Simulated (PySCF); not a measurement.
**M06-2X/def2-SVP (core potential) run of C2H3I (vinyl iodide)**

Aim: the energy change on altering one bond length of C2H3I (vinyl iodide) at M06-2X/def2-SVP (core potential), from 2 runs. Input form: a Python script.

The calculation is run with PySCF 2.14.0.

4 further runs of the same task are left out: 4 set aside as unsound or not needed. Runs told in other sessions of the task aren't counted.

### 1 Starting point

C2H3I has 6 atoms, charge 0, and is taken as a singlet. SMILES: `C=CI`. The coordinates come from a GFN2-xTB relaxation.

Bond lengths: C1–C2 1.314 Å, C2–I3 2.108 Å, C1–H4 1.077 Å, C1–H5 1.078 Å, C2–H6 1.077 Å. Angles: C1–C2–I3 123.3°, C1–C2–H6 124.0°, I3–C2–H6 112.7°, C2–C1–H4 122.8°, C2–C1–H5 120.5°, H4–C1–H5 116.7°.

### 2 A single-point energy at M06-2X/def2-SVP (core potential)

File job.py:

```python
# C=CI
from pyscf import gto, dft

mol = gto.M(
    atom=[
    ('C', (-0.623630, 0.074510, -0.453950)),
    ('C', (0.367050, 0.159830, 0.405510)),
    ('I', (1.855940, -1.318090, 0.606980)),
    ('H', (-0.746580, -0.761190, -1.121300)),
    ('H', (-1.360720, 0.858360, -0.517770)),
    ('H', (0.507930, 0.986570, 1.080530)),
],
    verbose=4,
    basis='def2-svp',
    spin=0,
    max_memory=1860,
    ecp={'I': 'def2-svp'},
    charge=0,
)

calc0 = dft.RKS(mol, xc='m06-2x')
calc0.grids.level = 5
calc0.conv_tol = 1e-10
calc0.kernel()
if not calc0.converged:
    calc0 = calc0.newton().run(calc0.mo_coeff, calc0.mo_occ)

e_tot = calc0.e_tot
print('Final energy', e_tot)
```

Run with:

```sh
OMP_NUM_THREADS=1 python job.py
```

Standard output:

```text
PySCF version 2.14.0

[... 81 lines left out ...]
converged SCF energy = -375.504382054479
Final energy -375.5043820544794
```

Wall time 24 s (1 thread of Arm Neoverse V1, shared host); peak memory 0.36 GiB.

### 3 The distorted shape, same level

File input.py:

```python
from pyscf import gto, dft

mol = gto.M(
    atom='''
C     -1.814719     1.256824    -0.615123
C     -0.824039     1.342144     0.244337
I      1.855940    -1.318090     0.606980
H     -1.937669     0.421124    -1.282473
H     -2.551809     2.040674    -0.678943
H     -0.683159     2.168884     0.919357
''',
    basis='def2-svp',
    max_memory=1860,
    spin=0,
    verbose=3,
    ecp={'I': 'def2-svp'},
)

mf = dft.RKS(mol)
mf.xc = 'm06-2x'
mf.grids.level = 5
mf.conv_tol = 1e-10
mf.kernel()
if not mf.converged:
    mf = mf.newton().run(mf.mo_coeff, mf.mo_occ)

etot = mf.e_tot
print('Final energy', etot)
```

Run with:

```sh
OMP_NUM_THREADS=1 python input.py
```

Standard output:

```text
converged SCF energy = -375.356952021875
Final energy -375.35695202187486
```

Run time: 31 s. Hardware: 1 thread of Arm Neoverse V1, shared host; peak memory 0.36 GiB.

### 4 What came out

At M06-2X/def2-SVP (core potential):

```
                                                         quantity          value
                                        first shape: total energy  -375.50438 Eh
                                       first shape: dipole moment         1.34 D
                                         first shape: HOMO energy       -8.15 eV
                                         first shape: LUMO energy        0.31 eV
                                       first shape: HOMO–LUMO gap        8.46 eV
                                    distorted shape: total energy  -375.35695 Eh
                                   distorted shape: dipole moment         5.45 D
                                     distorted shape: HOMO energy       -7.96 eV
                                     distorted shape: LUMO energy       -4.71 eV
                                   distorted shape: HOMO–LUMO gap        3.25 eV
energy change with the C2–I3 bond stretched from 2.108 to 3.794 Å       4.012 eV
```

**Reading.** One bond (distorted shape) is far stretched, which a spin-restricted single reference describes badly; a broken-symmetry solution may lie lower. With the C2–I3 bond stretched from 2.108 to 3.794 Å the energy rises by 4.01 eV (387 kJ/mol). The first shape isn't relaxed at this level, so the change isn't measured from a minimum. A restricted reference can't describe the breaking bond well at this length. Mulliken charges (first shape) run from -0.23 on C2 to +0.09 on H6.
